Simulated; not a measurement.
# CH6OSSi2: inputs that go wrong

Aim: try 3 inputs for CH6OSSi2 as typed, read how each ends, and find what has to change.

Program: an electronic-structure code, Gaussian basis. Level of theory: the settings change from run to run. These are calculated values, not measurements.

### 1 The geometry

An earlier PBE0-D4 in a triple-zeta def2 set relaxation fixed the geometry.

SMILES `C1O[SiH2][SiH2]S1`, 11 atoms, charge 0, spin multiplicity 1.

Atoms are counted from 1 here; the program's logs count them from 0.

Bond lengths: C1–O2 1.392 Å, C1–S5 1.848 Å, C1–H6 1.094 Å, C1–H7 1.091 Å, O2–Si3 1.663 Å, Si3–Si4 2.344 Å, Si3–H8 1.482 Å, Si3–H9 1.489 Å, Si4–S5 2.139 Å, Si4–H10 1.488 Å, Si4–H11 1.484 Å. Angles: O2–C1–S5 114.3°, O2–C1–H6 111.3°, O2–C1–H7 108.9°, S5–C1–H6 108.2°, S5–C1–H7 104.7°, H6–C1–H7 109.2°, C1–O2–Si3 119.9°, O2–Si3–Si4 97.9°, O2–Si3–H8 107.8°, O2–Si3–H9 110.7°, Si4–Si3–H8 117.3°, Si4–Si3–H9 113.2°, H8–Si3–H9 109.1°, Si3–Si4–S5 93.1°, Si3–Si4–H10 114.7°, Si3–Si4–H11 116.7°, S5–Si4–H10 114.0°, S5–Si4–H11 108.9° and more.

### 2 Input 1

in.yaml reads:

```yaml
crystal:
  periodic: [false, false, false]
  atoms:
    - {symbol: C, position_ang: [-0.806082, 1.406237, 0.194877]}
    - {symbol: O, position_ang: [-0.902661, 0.363460, 1.111786]}
    - {symbol: Si, position_ang: [0.172306, -0.903888, 1.042388]}
    - {symbol: Si, position_ang: [0.705791, -0.749070, -1.235045]}
    - {symbol: S, position_ang: [-0.662701, 0.860820, -1.565291]}
    - {symbol: H, position_ang: [0.043952, 2.056475, 0.421191]}
    - {symbol: H, position_ang: [-1.725440, 1.992344, 0.229517]}
    - {symbol: H, position_ang: [-0.536584, -2.124623, 1.494037]}
    - {symbol: H, position_ang: [1.336940, -0.657149, 1.937025]}
    - {symbol: H, position_ang: [2.125537, -0.404674, -1.519526]}
    - {symbol: H, position_ang: [0.314442, -1.896932, -2.090558]}
basis:
  gaussian: {orbitals: def2-TZVPD}
hamiltonian: {xc: {name: CCSD(T)}}
scf: {lower_state_search: off}
output: {forces: true}
```

Run with:

```bash
> dft run in.yaml --threads 4 --pin off --events-out ev --progress --plain --max-ram 10444MiB
```

Standard output:

```text
Error: YAML parse error: error: line 17 column 19: hamiltonian.xc: no functional is named "CCSD(T)"; the names, which are not case-sensitive, are SVWN5, SPW92, PBE, PBE0, PBEsol, revPBE, revPBE0, RPBE, rPW86-PBE, HSE06, wPBEh, LC-wPBE, HISS, HF, BLYP, B3LYP, B3LYP5, BHLYP, CAM-B3LYP, r2SCAN, r2SCANh, r2SCAN0, r2SCAN50, B97, wB97, wB97X, wB97X-V, B97M-V, wB97M-V, B2PLYP, B2GP-PLYP, PBE0-DH, PBE-QIDH
  --> <input>:17:19
   |
15 | basis:
16 |   gaussian: {orbitals: def2-TZVPD}
17 | hamiltonian: {xc: {name: CCSD(T)}}
   |                   ^ hamiltonian.xc: no functional is named "CCSD(T)"; the names, which are not case-sensitive, are SVWN5, SPW92, PBE, PBE0, PBEsol, revPBE, revPBE0, RPBE, rPW86-PBE, HSE06, wPBEh, LC-wPBE, HISS, HF, BLYP, B3LYP, B3LYP5, BHLYP, CAM-B3LYP, r2SCAN, r2SCANh, r2SCAN0, r2SCAN50, B97, wB97, wB97X, wB97X-V, B97M-V, wB97M-V, B2PLYP, B2GP-PLYP, PBE0-DH, PBE-QIDH
18 | scf: {lower_state_search: off}
19 | output: {forces: true}
   |
```

Run time: 0.05 s. Hardware: 4 threads of Arm Neoverse V2, shared host.

What is wrong: The program refused the input. The method's name isn't one that the program takes here. Cure: set xc to hf, put the coupled-cluster method under correlation, and drop any dispersion key.

### 3 Input 2

in.yaml reads:

```yaml
crystal:
  periodic: [false, false, false]
  atoms:
    - {symbol: C, position_ang: [-0.806082, 1.406237, 0.194877]}
    - {symbol: O, position_ang: [-0.902661, 0.363460, 1.111786]}
    - {symbol: Si, position_ang: [0.172306, -0.903888, 1.042388]}
    - {symbol: Si, position_ang: [0.705791, -0.749070, -1.235045]}
    - {symbol: S, position_ang: [-0.662701, 0.860820, -1.565291]}
    - {symbol: H, position_ang: [0.043952, 2.056475, 0.421191]}
    - {symbol: H, position_ang: [-1.725440, 1.992344, 0.229517]}
    - {symbol: H, position_ang: [-0.536584, -2.124623, 1.494037]}
    - {symbol: H, position_ang: [1.336940, -0.657149, 1.937025]}
    - {symbol: H, position_ang: [2.125537, -0.404674, -1.519526]}
    - {symbol: H, position_ang: [0.314442, -1.896932, -2.090558]}
basis:
  gaussian: {orbitals: def2-TZVPP}
magnetization: {spin_polarized: true, initial_magnetization: 1}
hamiltonian: {xc: {name: wB97X-V}}
scf: {lower_state_search: light}
output: {forces: true}
```

Launched as before.

Standard output:

```text
Error: a molecule whose nuclei and cores have a total charge of 64 cannot have a net charge of 0 together with 1 unpaired electrons
```

Run time: 0.05 s. Hardware: 4 threads of Arm Neoverse V2, shared host.

What is wrong: Refused before any calculation. The number of unpaired electrons doesn't fit the electron count. Fix: make charge and initial_magnetization agree: an even electron count takes an even number of unpaired electrons.

### 4 Input 3

in.yaml reads:

```yaml
crystal:
  periodic: [false, false, false]
  atoms:
    - {symbol: C, position_ang: [-0.806082, 1.406237, 0.194877]}
    - {symbol: O, position_ang: [-0.902661, 0.363460, 1.111786]}
    - {symbol: Si, position_ang: [0.172306, -0.903888, 1.042388]}
    - {symbol: Si, position_ang: [0.705791, -0.749070, -1.235045]}
    - {symbol: S, position_ang: [-0.662701, 0.860820, -1.565291]}
    - {symbol: H, position_ang: [0.043952, 2.056475, 0.421191]}
    - {symbol: H, position_ang: [-1.725440, 1.992344, 0.229517]}
    - {symbol: H, position_ang: [-0.536584, -2.124623, 1.494037]}
    - {symbol: H, position_ang: [1.336940, -0.657149, 1.937025]}
    - {symbol: H, position_ang: [2.125537, -0.404674, -1.519526]}
    - {symbol: H, position_ang: [0.314442, -1.896932, -2.090558]}
basis:
  gaussian: {orbitals: 6-31G}
total_charge: -1
magnetization: {spin_polarized: true, initial_magnetization: 1}
hamiltonian: {xc: {name: r2SCAN}, dispersion: d3bjatm}
accuracy: high
multiplicity: 3
output: {forces: true}
```

Same command.

Standard output:

```text
Error: YAML parse error: error: line 21 column 1: unknown field `multiplicity`, expected one of crystal, accuracy, basis, kpoints, hamiltonian, magnetization, projection, total_charge, correlation, batch, efield, external_charges, scf, relax, neb, saddle, md, ramp, phonons, dielectric, real_time, elastic, magnetic_configurations, gw, evaluate, workflow, output, checkpoint, execution
  --> <input>:21:1
   |
19 | hamiltonian: {xc: {name: r2SCAN}, dispersion: d3bjatm}
20 | accuracy: high
21 | multiplicity: 3
   | ^ unknown field `multiplicity`, expected one of crystal, accuracy, basis, kpoints, hamiltonian, magnetization, projection, total_charge, correlation, batch, efield, external_charges, scf, relax, neb, saddle, md, ramp, phonons, dielectric, real_time, elastic, magnetic_configurations, gw, evaluate, workflow, output, checkpoint, execution
22 | output: {forces: true}
   |
```

Run time: 0.05 s. Hardware: 4 threads of Arm Neoverse V2, shared host.

**Diagnosis.** The program refused the input. The input holds a key that doesn't belong there. It also asks for charge -1 and multiplicity 2, another species or state than the molecule above. Cure: remove the key, or spell it as the input reference has it, and set charge and spin to those of the species named.

### 5 Summary

```csv
input,level,ended,cause,time
1,CCSD(T)/def2-TZVPD,refused,the method's name isn't one that the program takes here,0.05 s
2,wB97X-V/def2-TZVPP,refused,the number of unpaired electrons doesn't fit the electron count,0.05 s
3,r2SCAN/6-31G,refused,the input holds a key that doesn't belong there,0.05 s
```

In words: 3 refused. A refusal costs next to no computing time.
